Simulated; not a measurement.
Debugging an atomisation energy of CH₆OSeSi, SMILES C[SiH](O)[SeH] (unnamed code through its Python package).

`tae_ch6osesi.py`
```python
from collections import Counter

import dft as az
from ase import Atoms

BASIS_SET = "cc-pVDZ"
FUNCTIONAL = "hf"


def total_energy(molecule, charge=0, unpaired=0):
    calc = molecule.calculation().basis(gaussian=BASIS_SET).functional(FUNCTIONAL)
    if charge:
        calc = calc.charge(charge)
    if unpaired:
        calc = calc.spin("collinear", total=unpaired)
    return calc.run().report["etot"]


def main() -> None:
    atoms = Atoms(["C", "Si", "O", "Se", "H", "H", "H", "H", "H", "H"], positions=[
        (-1.0594, 0.6722, -0.459),
        (0.0089, -0.554, 0.3151),
        (0.7414, 0.137, 1.6781),
        (1.6724, -1.1858, -1.1941),
        (-1.5974, 0.2667, -1.3787),
        (-1.8806, 1.0479, 0.259),
        (-0.4821, 1.6006, -0.7755),
        (-0.7438, -1.702, 0.7174),
        (1.3177, -0.5855, 2.1146),
        (2.1059, 0.2517, -1.2739),
    ])
    system = az.Crystal.molecule_from_ase(atoms)

    unpaired = {"C": 2, "Si": 2, "O": 2, "Se": 2, "H": 1}
    counts = Counter(site.symbol for site in system.cartesian_sites)
    atom_energy = {s: total_energy(az.Crystal.molecule().atom(s, (0, 0, 0)), 0, unpaired[s]) for s in counts}
    whole = total_energy(system, 0, 0)
    for s, e in atom_energy.items():
        print(f"{s:2s} x{counts[s]}  {e:14.5f} eV")
    print(f"CH6OSeSi: {whole:.5f} eV")
    split = sum(counts[s] * e for s, e in atom_energy.items()) - whole
    print(f"atomisation energy (no zero-point term): {23.060548 * split:.1f} kcal/mol, {split / sum(counts.values()):.3f} eV an atom")


if __name__ == "__main__":
    main()
```

```console
$ python tae_ch6osesi.py
Traceback (most recent call last):
  File "tae_ch6osesi.py", line 46, in <module>
    main()
    ~~~~^^
  File "tae_ch6osesi.py", line 36, in main
    atom_energy = {s: total_energy(az.Crystal.molecule().atom(s, (0, 0, 0)), 0, unpaired[s]) for s in counts}
                      ~~~~~~~~~~~~^^^^^^^^^^^^^^^^^^^^^^^^^^^^^^^^^^^^^^^^^^^^^^^^^^^^^^^^^^
  File "tae_ch6osesi.py", line 16, in total_energy
    return calc.run().report["etot"]
           ~~~~~~~~~~~~~~~~~^^^^^^^^
KeyError: 'etot'
$ echo $?
1
```

Why does it end like this?

The fault: the report has no such key (the free energy stands under free_energy_ev). The correction:

```diff
--- before
+++ after
@@ -15,3 +15,3 @@
         calc = calc.spin("collinear", total=unpaired)
-    return calc.run().report["etot"]
+    return calc.run().report["free_energy_ev"]
```

With that change:

Output of `python tae_ch6osesi.py`:
```text
C  x1     -1025.50311 eV
Si x1     -7860.01100 eV
O  x1     -2035.19852 eV
Se x1    -65301.80661 eV
H  x6       -13.58606 eV
CH6OSeSi: -76329.01353 eV
atomisation energy (no zero-point term): 576.0 kcal/mol, 2.498 eV an atom
```

Total energies depend on the basis set; only differences at equal settings carry meaning. The geometry is a force-field or estimated start, not a minimum of this method, and the basis set is short of its limit. All parts are taken at fixed geometry, without zero-point energy. Hartree-Fock leaves correlation out, so bond, atomisation and ionisation energies come out well too low. For Al to Cl the sets with a tight d function, cc-pV(X+d)Z, are usual. The spin-orbit lowering of heavy atoms is left out. It ran for 3.7 s on 1 thread of Arm Neoverse V1 (shared host), peak memory 0.27 GiB.

(Lines on the test bed's own set-up are left out of the output.)
